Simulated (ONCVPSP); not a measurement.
**Pseudopotential generation for lutetium: ONCV, PBE**

Aim: build the potential from the settings below, then test how well it stands in for the atom: other configurations, scattering, ghost states and the plane-wave cutoff that it needs.

Method: ONCVPSP 4.0.1, PBE, scalar-relativistic.

## Step 1: Settings

Typed settings, in words:

```
element                 : lutetium (Lu, Z = 71)
type                    : optimised norm-conserving Vanderbilt (ONCV)
frozen core             : [Kr] 4d10
valence charge          : 25
reference configuration : 4f14 5s2 5p6 5d1 6s2
partial waves           : 5s+6s: rc 2.25 bohr, ncon 4, nbas 7, qcut 5.3 1/bohr, 2 projectors; 5p: rc 1.45 bohr, ncon 3, nbas 8, qcut 6.4 1/bohr, 2 projectors, debl 1.9 Ha; 5d: rc 2.30 bohr, ncon 4, nbas 8, qcut 3.7 1/bohr, 2 projectors, debl 3.8 Ha; 4f: rc 1.20 bohr, ncon 5, nbas 10, qcut 13.4 1/bohr, 2 projectors, debl 0.3 Ha
local potential         : polynomial inside 1.00 bohr (lpopt 2, dvloc0 0 Ha)
core correction         : Teter function, fcfact 3.75, rcfact 1.15
```

The outer shells as boxes (Hund's rule for the drawing; the calculation is spin-unpolarised):

```
[Kr] core
4d [↑↓][↑↓][↑↓][↑↓][↑↓]
4f [↑↓][↑↓][↑↓][↑↓][↑↓][↑↓][↑↓]
5s [↑↓]
5p [↑↓][↑↓][↑↓]
5d [↑ ][  ][  ][  ][  ]
6s [↑↓]
```

## Step 2: Generating the potential

Contents of Lu.dat:

```
# ATOM AND REFERENCE CONFIGURATION
# atsym  z   nc   nv     iexc    psfile
  Lu 71.00    9    5        4      upf
#
#   n    l    f
    1    0    2.00
    2    0    2.00
    2    1    6.00
    3    0    2.00
    3    1    6.00
    3    2   10.00
    4    0    2.00
    4    1    6.00
    4    2   10.00
    4    3   14.00
    5    0    2.00
    5    1    6.00
    5    2    1.00
    6    0    2.00
#
# PSEUDOPOTENTIAL AND OPTIMIZATION
# lmax
    3
#
#   l,   rc,      ep,       ncon, nbas, qcut
    0    2.25    0.00    4    7    5.30
    1    1.45    0.00    3    8    6.40
    2    2.30    0.00    4    8    3.70
    3    1.20    0.00    5   10   13.40
#
# LOCAL POTENTIAL
# lloc, lpopt,  rc(5),   dvloc0
    4    2    1.00    0.00
#
# VANDERBILT-KLEINMAN-BYLANDER PROJECTORs
# l, nproj, debl
    0    2    1.60
    1    2    1.90
    2    2    3.80
    3    2    0.30
#
# MODEL CORE CHARGE
# icmod, fcfact, rcfact
    3    3.75    1.15
#
# LOG DERIVATIVE ANALYSIS
# epsh1, epsh2, depsh
   -4.00    5.00    0.02
#
# OUTPUT GRID
# rlmax, drl
    6.00    0.01
#
# TEST CONFIGURATIONS
# ncnf
    4
# nvcnf
#   n    l    f
    5
    4    3   14.00
    5    0    2.00
    5    1    6.00
    5    2    1.00
    6    0    1.00
#
    5
    4    3   14.00
    5    0    2.00
    5    1    6.00
    5    2    1.00
    6    0    0.00
#
    5
    4    3   14.00
    5    0    2.00
    5    1    6.00
    5    2    0.00
    6    0    0.00
#
    6
    4    3   14.00
    5    0    2.00
    5    1    6.00
    5    2    1.00
    6    0    0.00
    6    1    1.00
#
```

On the command line:

```bash
$ oncvpsp.x < Lu.dat > Lu.out
```

What the program wrote to Lu.out (without the consistency checks and plot data):

```text
ONCVPSP  (Optimized Norm-Conservinng Vanderbilt PSeudopotential)
scalar-relativistic version 4.0.1

#   n    l    f        energy (Ha)
    1    0    2.00    -2.3242682E+03
    2    0    2.00    -3.9564222E+02
    2    1    6.00    -3.4802735E+02
    3    0    2.00    -8.9661796E+01
    3    1    6.00    -7.5375776E+01
    3    2   10.00    -5.8237787E+01
    4    0    2.00    -1.7849423E+01
    4    1    6.00    -1.3162819E+01
    4    2   10.00    -7.0527453E+00
    4    3   14.00    -3.5366993E-01
    5    0    2.00    -2.2438844E+00
    5    1    6.00    -1.1635432E+00
    5    2    1.00    -6.4294425E-02
    6    0    2.00    -1.7122821E-01

Reference configufation results
  iterations    40
  all-electron total energy (Ha)   -1.45633443D+04

Begin loop to  construct optimized pseudo wave functions
and semi-local pseudopoentials for all angular momenta

Calculating optimized projector #   1

 for l=   0

    Fraction of norm inside rc  0.986522
    Optimizing pswf for qcut=   5.30 a_B^-1,  ecut=  14.03 Ha
    Residual kinetic energy error=  1.80D-06 Ha

    Energy error per electron        Cutoff
         Ha          eV             Ha
         0.01000     0.27211        3.91
         0.00100     0.02721        5.62
         0.00010     0.00272       10.37
         0.00001     0.00027       12.57

Calculating optimized projector #   2

 for l=   0

    Fraction of norm inside rc  0.114224
    Optimizing pswf for qcut=   5.30 a_B^-1,  ecut=  14.03 Ha
    Residual kinetic energy error=  1.21D-05 Ha

    Energy error per electron        Cutoff
         Ha          eV             Ha
         0.01000     0.27211        3.18
         0.00100     0.02721        7.79
         0.00010     0.00272       11.53
         0.00001     0.00027       14.73

   Wellstate for l =  1  n =  6
     eigenvalue =   0.7365
     asymptotic potential =   1.2365
     half-point radius =  2.7950

Calculating optimized projector #   1

 for l=   1

    Fraction of norm inside rc  0.601897
    Optimizing pswf for qcut=   6.39 a_B^-1,  ecut=  20.39 Ha
    Residual kinetic energy error=  4.41D-04 Ha

    Energy error per electron        Cutoff
         Ha          eV             Ha
         0.01000     0.27211       10.21
         0.00100     0.02721       18.19
         0.00010     0.00272       74.02
         0.00001     0.00027      149.30

Calculating optimized projector #   2

 for l=   1

    Fraction of norm inside rc  0.121643
    Optimizing pswf for qcut=   6.39 a_B^-1,  ecut=  20.39 Ha
    Residual kinetic energy error=  3.93D-04 Ha

    Energy error per electron        Cutoff
         Ha          eV             Ha
         0.01000     0.27211        7.51
         0.00100     0.02721       18.10
         0.00010     0.00272       32.13
         0.00001     0.00027       80.53

   Wellstate for l =  2  n =  8
     eigenvalue =   3.7357
     asymptotic potential =   4.2357
     half-point radius =  4.0973

Calculating optimized projector #   1

 for l=   2

    Fraction of norm inside rc  0.420107
    Optimizing pswf for qcut=   3.70 a_B^-1,  ecut=   6.85 Ha
    Residual kinetic energy error=  6.54D-03 Ha

    Energy error per electron        Cutoff
         Ha          eV             Ha
         0.01000     0.27211        6.38
         0.00100     0.02721       20.68
         0.00010     0.00272       41.90
         0.00001     0.00027       48.99

Calculating optimized projector #   2

 for l=   2

    Fraction of norm inside rc  0.170248
    Optimizing pswf for qcut=   3.70 a_B^-1,  ecut=   6.85 Ha
    Residual kinetic energy error=  2.13D-01 Ha

    Energy error per electron        Cutoff
         Ha          eV             Ha
         0.01000     0.27211       10.13
         0.00100     0.02721       32.99
         0.00010     0.00272       54.95
         0.00001     0.00027       61.59

WARNING wellstate: negative energy specified for n= 5 l=  3
WARNING scattering state with energy  0.25000000
WARNING will be used for the first projector

   Wellstate for l =  3  n =  5
     eigenvalue =   0.2500
     asymptotic potential =   0.7500
     half-point radius = 10.3918

Calculating optimized projector #   1

 for l=   3

    Fraction of norm inside rc  0.887559
    Optimizing pswf for qcut=  13.41 a_B^-1,  ecut=  89.95 Ha
    Residual kinetic energy error=  8.89D-04 Ha

    Energy error per electron        Cutoff
         Ha          eV             Ha
         0.01000     0.27211       78.81
         0.00100     0.02721       89.90
         0.00010     0.00272      269.26
         0.00001     0.00027      310.54

Calculating optimized projector #   2

 for l=   3

    Fraction of norm inside rc  0.002666
    Optimizing pswf for qcut=  13.41 a_B^-1,  ecut=  89.95 Ha
    Residual kinetic energy error=  4.96D-06 Ha

    Energy error per electron        Cutoff
         Ha          eV             Ha
         0.01000     0.27211       43.03
         0.00100     0.02721       63.11
         0.00010     0.00272       76.92
         0.00001     0.00027       87.30

Construct Vanderbilt / Kleinmman-Bylander projectors

B matrix Hermiticity error, ll=   0
   1   2    2.0841E-04

  Orthonormal projector coefficients  8.1094E+00  1.5183E+00

B matrix Hermiticity error, ll=   1
   1   2    2.9503E-04

  Orthonormal projector coefficients  8.5675E+00  1.7337E+00

B matrix Hermiticity error, ll=   2
   1   2    1.5943E-04

  Orthonormal projector coefficients  5.0511E+00 -3.0679E+00

B matrix Hermiticity error, ll=   3
   1   2    3.0744E-05

  Orthonormal projector coefficients -2.6656E+01 -9.5153E+00

Model core correction analysis
  based on d2Exc/dn_idn_j

d2excae - all-electron derivatives

   -2.129007D-02   -1.184412D-02   -8.621215D-03   -2.301615D-03
   -9.829839D-04
   -1.184394D-02   -2.695357D-02   -2.347903D-02   -6.915277D-03
   -1.478059D-03
   -8.621066D-03   -2.347898D-02   -2.416777D-02   -1.055318D-02
   -2.774342D-03
   -2.301555D-03   -6.915169D-03   -1.055314D-02   -1.740342D-02
   -1.771446D-02
   -9.828849D-04   -1.477769D-03   -2.773641D-03   -1.771057D-02
   -2.622847D-02

d2excps - pseudofunction derivatives with no core correction

   -3.736584D-02   -2.116141D-02   -1.141298D-02   -2.226098D-03
   -1.582214D-03
   -2.116152D-02   -2.416260D-02   -2.074418D-02   -6.192104D-03
   -1.482854D-03
   -1.141286D-02   -2.074389D-02   -2.464196D-02   -1.083503D-02
   -2.632917D-03
   -2.226032D-03   -6.191948D-03   -1.083498D-02   -1.791253D-02
   -1.770553D-02
   -1.582130D-03   -1.482222D-03   -2.632214D-03   -1.770168D-02
   -2.622690D-02

rms 2nd derivative error    4.349051E-03

rmatch, rhocmatch    0.6153   80.4782

Teter function model core charge with specified parameters

d2excps - pseudofunction derivatives with core correction

   -3.155412D-02   -1.839023D-02   -1.102072D-02   -2.222067D-03
   -1.358473D-03
   -1.839024D-02   -2.168448D-02   -2.047368D-02   -6.184290D-03
   -1.282105D-03
   -1.102061D-02   -2.047344D-02   -2.457098D-02   -1.082989D-02
   -2.612896D-03
   -2.222002D-03   -6.184131D-03   -1.082985D-02   -1.791184D-02
   -1.770509D-02
   -1.358383D-03   -1.281810D-03   -2.612193D-03   -1.770124D-02
   -2.621054D-02

rms 2nd derivative error    3.165234E-03

Pseudoatom total energy -262.777687

Diagnostic tests using Vanderbilt-Kleinman-Bylander pseudopotentials
  1 or more projectors used as specified by nproj input data

   l    rcore       rmatch      e in        delta e   norm test  slope test

   0   2.2533715   2.3217888  -2.2438844   0.0000011   1.0001775   1.0001606
   0   2.2533715   2.3217888  -0.1712282   0.0000007   1.0000201   1.0000162

   1   1.4560631   1.5002724  -1.1635432   0.0001005   1.0001415   1.0003243
   1   1.4560631   1.5002724   0.7364568   0.0000527   1.0004198   1.0004198

   2   2.3079411   2.3780152  -0.0642944   0.0000005   1.0000180   1.0000142
   2   2.3079411   2.3780152   3.7357056   0.0000398   1.0001050   1.0001050

   3   1.2023885   1.2388957  -0.3536699  -0.0000018   1.0004204   1.0004197
   3   1.2023885   1.2388957   0.2500000  -0.0000046   1.0005717   1.0005717

 Testing for bound ghosts
   n   l    E NL Schr. Eq   E Basis Diag.   E Cutoff

   1   0       -2.243883       -2.243809     37.73
   2   0       -0.171228       -0.156110     37.73

   2   1       -1.163443       -1.162828    142.52

   3   2       -0.064294       -0.056586     64.53

   4   3       -0.353672       -0.352400    422.86

 Testing for highly-localized positive-energy ghosts
       l    <radius>/rc     E Basis Diag.   E Cutoff

       0        0.763504        3.023465     37.73  WARNING - GHOST(+)

       2        0.890263        9.022919     64.53  WARNING - GHOST(+)

Test configuration 0

   n   l     f        eae           eps        diff
   1   0  2.0000-2324.26820613
   2   0  2.0000 -395.64221708
   2   1  6.0000 -348.02734846
   3   0  2.0000  -89.66179606
   3   1  6.0000  -75.37577554
   3   2 10.0000  -58.23778677
   4   0  2.0000  -17.84942303
   4   1  6.0000  -13.16281919
   4   2 10.0000   -7.05274527
   4   3 14.0000   -0.35366993   -0.35367168   -1.75D-06
   5   0  2.0000   -2.24388440   -2.24388326    1.14D-06
   5   1  6.0000   -1.16354316   -1.16344264    1.01D-04
   5   2  1.0000   -0.06429442   -0.06429392    5.10D-07
   6   0  2.0000   -0.17122821   -0.17122753    6.81D-07

    Total energies and differences
      AE_ref= -1.45633443D+04  AE_tst= -1.45633443D+04  dif=  0.00D+00
      PS_ref= -2.62777687D+02  PS_tst= -2.62777687D+02  dif= -4.00D-09
      PSP excitation error=  4.00D-09

Test configuration 1

   n   l     f        eae           eps        diff
   1   0  2.0000-2324.51635311
   2   0  2.0000 -395.88900639
   2   1  6.0000 -348.27421229
   3   0  2.0000  -89.90819034
   3   1  6.0000  -75.62217856
   3   2 10.0000  -58.48417305
   4   0  2.0000  -18.09594391
   4   1  6.0000  -13.40936529
   4   2 10.0000   -7.29926503
   4   3 14.0000   -0.60010037   -0.60162133   -1.52D-03
   5   0  2.0000   -2.49061525   -2.49133924   -7.24D-04
   5   1  6.0000   -1.41031480   -1.41023050    8.43D-05
   5   2  1.0000   -0.28920603   -0.28916355    4.25D-05
   6   0  1.0000   -0.37522948   -0.37526400   -3.45D-05

    Total energies and differences
      AE_ref= -1.45633443D+04  AE_tst= -1.45630736D+04  dif=  2.71D-01
      PS_ref= -2.62777687D+02  PS_tst= -2.62506898D+02  dif=  2.71D-01
      PSP excitation error= -7.96D-05

Test configuration 2

   n   l     f        eae           eps        diff
   1   0  2.0000-2324.81237825
   2   0  2.0000 -396.18303970
   2   1  6.0000 -348.56837581
   3   0  2.0000  -90.20111884
   3   1  6.0000  -75.91512588
   3   2 10.0000  -58.77716856
   4   0  2.0000  -18.38923957
   4   1  6.0000  -13.70277486
   4   2 10.0000   -7.59274822
   4   3 14.0000   -0.89339711   -0.89711144   -3.71D-03
   5   0  2.0000   -2.78461510   -2.78607483   -1.46D-03
   5   1  6.0000   -1.70270275   -1.70258106    1.22D-04
   5   2  1.0000   -0.55354634   -0.55341240    1.34D-04

    Total energies and differences
      AE_ref= -1.45633443D+04  AE_tst= -1.45625856D+04  dif=  7.59D-01
      PS_ref= -2.62777687D+02  PS_tst= -2.62018669D+02  dif=  7.59D-01
      PSP excitation error= -3.14D-04

Test configuration 3

psatom: WARNING lschvkbb convergence error n,l,iter=   3   2   3
ea(ii),et,emin,emax -6.429392E-02 -7.072331E-02 -7.072331E-02 -7.072331E-02
run_config: WARNING for fully non-local PS atom, stg. 1
 WARNING no output for configuration 4

Test configuration 4

   n   l     f        eae           eps        diff
   1   0  2.0000-2324.57029115
   2   0  2.0000 -395.94234827
   2   1  6.0000 -348.32754855
   3   0  2.0000  -89.96124717
   3   1  6.0000  -75.67523551
   3   2 10.0000  -58.53725503
   4   0  2.0000  -18.14927155
   4   1  6.0000  -13.46274184
   4   2 10.0000   -7.35267963
   4   3 14.0000   -0.65351664   -0.65662269   -3.11D-03
   5   0  2.0000   -2.54481148   -2.54597359   -1.16D-03
   5   1  6.0000   -1.46355282   -1.46330630    2.47D-04
   5   2  1.0000   -0.32998108   -0.32983612    1.45D-04
   6   1  1.0000   -0.24761357   -0.24761721   -3.64D-06

    Total energies and differences
      AE_ref= -1.45633443D+04  AE_tst= -1.45629175D+04  dif=  4.27D-01
      PS_ref= -2.62777687D+02  PS_tst= -2.62350704D+02  dif=  4.27D-01
      PSP excitation error= -2.00D-04
```

Run time: 8.4 s. Hardware: 1 thread of Intel Xeon Platinum 8375C at 2.90GHz, shared host.

The projector energies used in the f channel were -0.354, 0.250 Ha; the program set a typed value aside.

Partial waves on a coarse radial grid (AE all-electron, PS pseudo):

```
r (bohr)    5d AE   5d PS    5p AE   5p PS
   0.115   0.1517  0.0006   0.2216  0.0171
   0.230  -0.0129  0.0051   0.0687  0.0687
   0.345  -0.2029  0.0180  -0.4299  0.1534
   0.460  -0.2238  0.0434  -0.4330  0.2659
   0.575  -0.1294  0.0836  -0.1156  0.3983
   0.690   0.0070  0.1375   0.2643  0.5410
   0.805   0.1439  0.2010   0.5805  0.6808
   0.920   0.2642  0.2698   0.7979  0.8016
   1.035   0.3625  0.3409   0.9220  0.8908
   1.150   0.4391  0.4121   0.9717  0.9427
   1.265   0.4963  0.4806   0.9678  0.9552
   1.380   0.5374  0.5411   0.9280  0.9267
   1.495   0.5651  0.5865   0.8663  0.8662
   1.610   0.5824  0.6123   0.7930  0.7929
   1.725   0.5915  0.6189   0.7152  0.7151
   1.840   0.5942  0.6122   0.6377  0.6376
   1.955   0.5921  0.6002   0.5635  0.5635
   2.070   0.5864  0.5885   0.4945  0.4944
   2.185   0.5781  0.5783   0.4315  0.4314
   2.300   0.5679  0.5678   0.3748  0.3747
   2.415   0.5563  0.5563   0.3243  0.3243
   2.530   0.5438  0.5438   0.2798  0.2798
   2.645   0.5307  0.5307   0.2408  0.2408
   2.760   0.5172  0.5172   0.2068  0.2068
   2.875   0.5035  0.5035   0.1773  0.1773
   2.990   0.4897  0.4897   0.1518  0.1518
```

Densities times 4π (e/bohr³); a dash where the program caps the true core:

```
r (bohr)  pseudo valence  true core  model core
   0.115           5.472          –       277.5
   0.345           36.14        340       139.7
   0.575           84.58      108.9       31.79
   0.805           33.96      16.23       2.273
   1.035           12.22      2.039     0.00262
   1.265           6.621     0.2585    0.003375
   1.495           3.452    0.03398   0.0002116
   1.725           1.731   0.004621   1.491e-05
   1.955          0.8843   0.000649   2.584e-05
   2.185          0.4865   9.34e-05           0
   2.415          0.2972  1.372e-05           0
   2.645          0.2005  2.064e-06           0
   2.875          0.1457      3e-07           0
```

## Step 3: Transferability, from the output's test configurations

1 test gave no usable energy difference (4f14 5s2 5p6 5d0 6s0).

Energies count from the reference configuration 4f14 5s2 5p6 5d1 6s2; the error is all-electron less pseudo.

```csv
valence configuration,charge,ΔE all-electron (eV),error AE − PS (meV)
4f14 5s2 5p6 5d1 6s1,+1,7.366,-2.2
4f14 5s2 5p6 5d1 6s0,+2,20.645,-8.5
4f14 5s2 5p6 5d1 6s0 6p1,+1,11.613,-5.4
```

## Step 4: Scattering by logarithmic derivatives

Taken from the files of the generation run. The phase is arctan(r·R′/R) of the radial function R, unwrapped, with energies in Ha. A pole is an energy at which the radial function vanishes at the test radius. The pseudo phase is shifted by a multiple of π to meet the all-electron one at the reference energy. Levels narrower than the energy grid can be missing from the poles. The last column is the largest difference on the grid between −0.5 and +0.5 Ha.

| channel | radius (bohr) | reference (Ha) | poles AE | poles PS | window around the reference with phases within 0.05 rad (Ha) | largest difference near zero (rad) |
| --- | --- | --- | --- | --- | --- | --- |
| s | 2.28 | -0.17 | -2.16, 2.65 | -2.16, 2.38, 3.68 | below 2.6 | 0.002 |
| p | 1.47 | -1.16 | 1.33 | 1.33 | the whole range | 0.000 |
| d | 2.34 | -0.06 | 0.69 | 0.69 | the whole range | 0.002 |
| f | 1.22 | -0.35 | 0.24 | 0.24 | the whole range | 0.000 |

Phases (rad) along the scan:

```
E (Ha)    s AE    s PS    p AE    p PS
 -3.98   1.353   1.353   1.037   1.036
 -3.50   1.323   1.323   0.910   0.910
 -3.02   1.268   1.268   0.693   0.692
 -2.54   1.030   1.030   0.292   0.292
 -2.06  -1.667  -1.667  -0.319  -0.319
 -1.58  -1.838  -1.838  -0.838  -0.837
 -1.10  -1.963  -1.964  -1.131  -1.131
 -0.62  -2.185  -2.186  -1.296  -1.296
 -0.14  -2.796  -2.796  -1.399  -1.399
  0.34  -3.877  -3.879  -1.470  -1.470
  0.82  -4.343  -4.346  -1.524  -1.524
  1.30  -4.520  -4.525  -1.568  -1.568
  1.78  -4.613  -4.622  -1.606  -1.607
  2.26  -4.673  -4.694  -1.642  -1.642
  2.74  -4.721  -4.794  -1.678  -1.678
  3.22  -4.765  -7.660  -1.715  -1.716
  3.70  -4.813  -7.857  -1.758  -1.760
  4.18  -4.878  -7.917  -1.809  -1.815
  4.66  -4.989  -7.976  -1.877  -1.888
```

## Step 5: Convergence and ghost test

Read off the output, the cutoffs (Ha) at which the residual kinetic energy of the hardest occupied pseudo-wave falls to 1 and 0.1 mHa per electron: 90 Ha and 269 Ha.

The program's own ghost test: no bound ghost flagged; GHOST(+) flagged for s at 82.3 eV, d at 245.5 eV.

Cutoff (Ha) at which the first wave of each channel reaches a given error (Ha per electron):

```
  error     s      p     d      f
1.0e-02   3.9   10.2   6.4   78.8
3.2e-03   4.7   15.4   7.9   83.7
1.0e-03   5.6   18.2  20.7   89.9
3.2e-04   8.6   23.7  37.4  154.4
1.0e-04  10.4   74.0  41.9  269.3
3.2e-05  11.4  108.8  45.3  292.3
1.0e-05  12.6  149.3  49.0  310.5
```

## Step 6: Results

| quantity | value |
| --- | --- |
| cutoffs for 1 and 0.1 mHa per electron, occupied waves | 90 Ha and 269 Ha |
| bound ghosts | none found |
| GHOST(+) flags | s at 82 eV, d at 246 eV |
| largest test error (AE − PS) | -8.5 meV, for 4f14 5s2 5p6 5d1 6s0 (1 test unsolved) |
| largest phase difference near zero energy, channels read | 0.002 rad |
| rms error of d²Exc/dn², without and with the model core | 4.35 and 3.17 mHa |
| projector energies reset by the program | f: -0.354, 0.250 Ha |

By total energies transferability is good where solved: the largest error is 8.5 meV on 20.6 eV, for 4f14 5s2 5p6 5d1 6s0. Of the tests 1 gave no usable energy difference, which is a warning in itself. The potential is very hard: the looser tolerance needs 90 Ha. The tighter tolerance needs 269 Ha, and converged work needs a cutoff nearer that. At the looser tolerance the 4f wave is the slowest; 5d needs 21 Ha. It is free of bound ghosts as far as tested. Near zero energy the phases of the channels with partial waves agree within 0.002 rad. The program also flags highly localised states, GHOST(+) (s, d).
